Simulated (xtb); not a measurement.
# GFN2-xTB run of [MnCl4]− (SMILES [Cl][Mn-]([Cl])([Cl])[Cl])

What is the vertical ionisation energy of [MnCl4]− at GFN2-xTB? 

The calculation is run with xtb 6.7.1.

5 further runs of the same task are left out: 5 set aside as unsound or not needed.

## 1. The molecule

The species is [MnCl4]− (5 atoms), meant as a quintet with charge -1. SMILES: `[Cl][Mn-]([Cl])([Cl])[Cl]`. Geometry: a GFN2-xTB relaxation, a rough one for these elements and not checked as a minimum.

Bond lengths: Mn1–Cl2 2.125 Å, Mn1–Cl3 2.125 Å, Mn1–Cl4 2.125 Å, Mn1–Cl5 2.126 Å. Angles: Cl2–Mn1–Cl3 96.8°, Cl2–Mn1–Cl4 139.6°, Cl2–Mn1–Cl5 96.9°, Cl3–Mn1–Cl4 96.8°, Cl3–Mn1–Cl5 139.7°, Cl4–Mn1–Cl5 96.8°.

## 2. Energy and forces at GFN2-xTB

Contents of .CHRG:

```
-1
```

Contents of .UHF:

```
4
```

Contents of coord:

```
$coord
      0.000188972612     -0.000680301405     -0.000132280829  mn
      0.541841171714     -0.923263492708      3.870253589540  cl
      3.824937957071      0.917934465037     -0.810749199248  cl
     -1.668854935180      2.871911277900     -2.256332992803  cl
     -2.698094268957     -2.865920846085     -0.803058013921  cl
$end
```

Launch:

```
$ xtb coord --gfn 2 --json --grad -P 1 > run.log 2> xtb.err
```

The log of the run:

```text
* xtb version 6.7.1
[...]
          :  # basis functions                  50          :
[...]
          :  # electrons                        36          :
[...]
          :  Hamiltonian                  GFN2-xTB          :
[...]
          :  net charge                         -1          :
          :  unpaired electrons                  4          :
[...]
   *** convergence criteria satisfied after 13 iterations ***
[...]
         ::                     SUMMARY                     ::
         :::::::::::::::::::::::::::::::::::::::::::::::::::::
         :: total energy             -21.435950638722 Eh    ::
         :: gradient norm              0.000095507121 Eh/a0 ::
         :: HOMO-LUMO gap              1.601682989148 eV    ::
         ::.................................................::
         :: SCC energy               -21.445237017130 Eh    ::
         :: -> isotropic ES            0.119145405043 Eh    ::
         :: -> anisotropic ES         -0.010777596648 Eh    ::
         :: -> anisotropic XC         -0.013330487692 Eh    ::
         :: -> dispersion             -0.005612445450 Eh    ::
         :: repulsion energy           0.009286378408 Eh    ::
         :: add. restraining           0.000000000000 Eh    ::
         :: total charge              -0.999999999993 e     ::
         :::::::::::::::::::::::::::::::::::::::::::::::::::::
[...]
        20        1.0000           -0.2192985              -5.9674 (HOMO)
        21                         -0.1604377              -4.3657 (LUMO)
[...]
     #   Z          covCN         q      C6AA      α(0)
     1  25 mn       3.026     0.457    55.676    18.780
     2  17 cl       0.786    -0.364   110.789    16.101
     3  17 cl       0.786    -0.364   110.795    16.102
     4  17 cl       0.786    -0.364   110.791    16.101
     5  17 cl       0.786    -0.364   110.801    16.102
[...]
     #   Z sym  total        # sym  WBO       # sym  WBO       # sym  WBO
 ---------------------------------------------------------------------------
     1  25 mn   4.161 --     2 cl   1.041     4 cl   1.040     3 cl   1.040
                             5 cl   1.040
     2  17 cl   1.128 --     1 mn   1.041
     3  17 cl   1.128 --     1 mn   1.040
     4  17 cl   1.128 --     1 mn   1.040
     5  17 cl   1.127 --     1 mn   1.040
 ---------------------------------------------------------------------------
[...]
molecular dipole:
                 x           y           z       tot (Debye)
 q only:        0.001       0.000       0.000
   full:        0.001      -0.000       0.000       0.002
molecular quadrupole (traceless):
[...]
          | TOTAL ENERGY              -21.435950638722 Eh   |
          | GRADIENT NORM               0.000095507121 Eh/α |
          | HOMO-LUMO GAP               1.601682989148 eV   |
           -------------------------------------------------
[...]
```

Standard error:

```text
normal termination of xtb
```

It took 0.034 s on 1 thread of Intel Xeon 6975P-C (Granite Rapids), shared host.

## 3. Quartet neutral MnCl4, same level

Contents of coord:

```
$coord angs
     0.0001000    -0.0003600    -0.0000700  Mn
     0.2867300    -0.4885700     2.0480500  Cl
     2.0240700     0.4857500    -0.4290300  Cl
    -0.8831200     1.5197500    -1.1940000  Cl
    -1.4277700    -1.5165800    -0.4249600  Cl
$end
```

Launch:

```
$ xtb coord --gfn 2 --chrg 0 --uhf 3 --grad --parallel 1 | tee run.log
```

The log of the run:

```text
* xtb version 6.7.1
[...]
          :  # basis functions                  50          :
[...]
          :  # electrons                        35          :
[...]
          :  Hamiltonian                  GFN2-xTB          :
[...]
          :  net charge                          0          :
          :  unpaired electrons                  3          :
[...]
   *** convergence criteria satisfied after 16 iterations ***
[...]
         ::                     SUMMARY                     ::
         :::::::::::::::::::::::::::::::::::::::::::::::::::::
         :: total energy             -21.126014794024 Eh    ::
         :: gradient norm              0.038247950668 Eh/a0 ::
         :: HOMO-LUMO gap              0.000849811597 eV    ::
         ::.................................................::
         :: SCC energy               -21.135301172433 Eh    ::
         :: -> isotropic ES            0.022813906671 Eh    ::
         :: -> anisotropic ES         -0.000162064118 Eh    ::
         :: -> anisotropic XC          0.000534839524 Eh    ::
         :: -> dispersion             -0.005253422099 Eh    ::
         :: repulsion energy           0.009286378409 Eh    ::
         :: add. restraining           0.000000000000 Eh    ::
         :: total charge               0.000000000090 e     ::
         :::::::::::::::::::::::::::::::::::::::::::::::::::::
[...]
        19        0.5771           -0.4024418             -10.9510 (HOMO)
        20        0.5691           -0.4024106             -10.9502 (LUMO)
[...]
     #   Z          covCN         q      C6AA      α(0)
     1  25 Mn       3.026     0.486    55.494    18.750
     2  17 Cl       0.786    -0.121   102.787    15.509
     3  17 Cl       0.786    -0.122   102.805    15.510
     4  17 Cl       0.786    -0.121   102.789    15.509
     5  17 Cl       0.786    -0.122   102.809    15.511
[...]
     #   Z sym  total        # sym  WBO       # sym  WBO       # sym  WBO
 ---------------------------------------------------------------------------
     1  25 Mn   4.973 --     2 Cl   1.244     4 Cl   1.244     3 Cl   1.243
                             5 Cl   1.243
     2  17 Cl   1.413 --     1 Mn   1.244
     3  17 Cl   1.413 --     1 Mn   1.243
     4  17 Cl   1.413 --     1 Mn   1.244
     5  17 Cl   1.412 --     1 Mn   1.243
 ---------------------------------------------------------------------------
[...]
molecular dipole:
                 x           y           z       tot (Debye)
 q only:       -0.000       0.001       0.001
   full:        0.001      -0.002       0.000       0.005
molecular quadrupole (traceless):
[...]
          | TOTAL ENERGY              -21.126014794024 Eh   |
          | GRADIENT NORM               0.038247950668 Eh/α |
          | HOMO-LUMO GAP               0.000849811597 eV   |
           -------------------------------------------------
[...]
```

Standard error:

```text
normal termination of xtb
```

Run time: 0.033 s. Hardware: 1 thread of Intel Xeon 6975P-C (Granite Rapids), shared host.

## 4. Summary of results

At GFN2-xTB:

```
                                             quantity          value
                       quintet [MnCl4]−: total energy   -21.43595 Eh
        quintet [MnCl4]−: HOMO energy (partly filled)       -5.97 eV
                        quintet [MnCl4]−: LUMO energy       -4.37 eV
                  quintet [MnCl4]−: dispersion energy  -14.74 kJ/mol
           quintet [MnCl4]−: largest force on an atom     0.003 eV/Å
     quintet [MnCl4]−: mean polarisability (D4 model)     83.2 bohr³
                  quartet neutral MnCl4: total energy   -21.12601 Eh
                 quartet neutral MnCl4: dipole moment         0.01 D
   quartet neutral MnCl4: HOMO energy (partly filled)      -10.95 eV
                   quartet neutral MnCl4: LUMO energy      -10.95 eV
             quartet neutral MnCl4: dispersion energy  -13.79 kJ/mol
      quartet neutral MnCl4: largest force on an atom     0.985 eV/Å
quartet neutral MnCl4: mean polarisability (D4 model)     80.8 bohr³
  vertical detachment energy (to the quartet neutral)       8.434 eV
```

The vertical ionisation energy comes to 8.43 eV (194 kcal/mol). No empirical shift is applied, and without it xTB methods put this difference several eV too high.
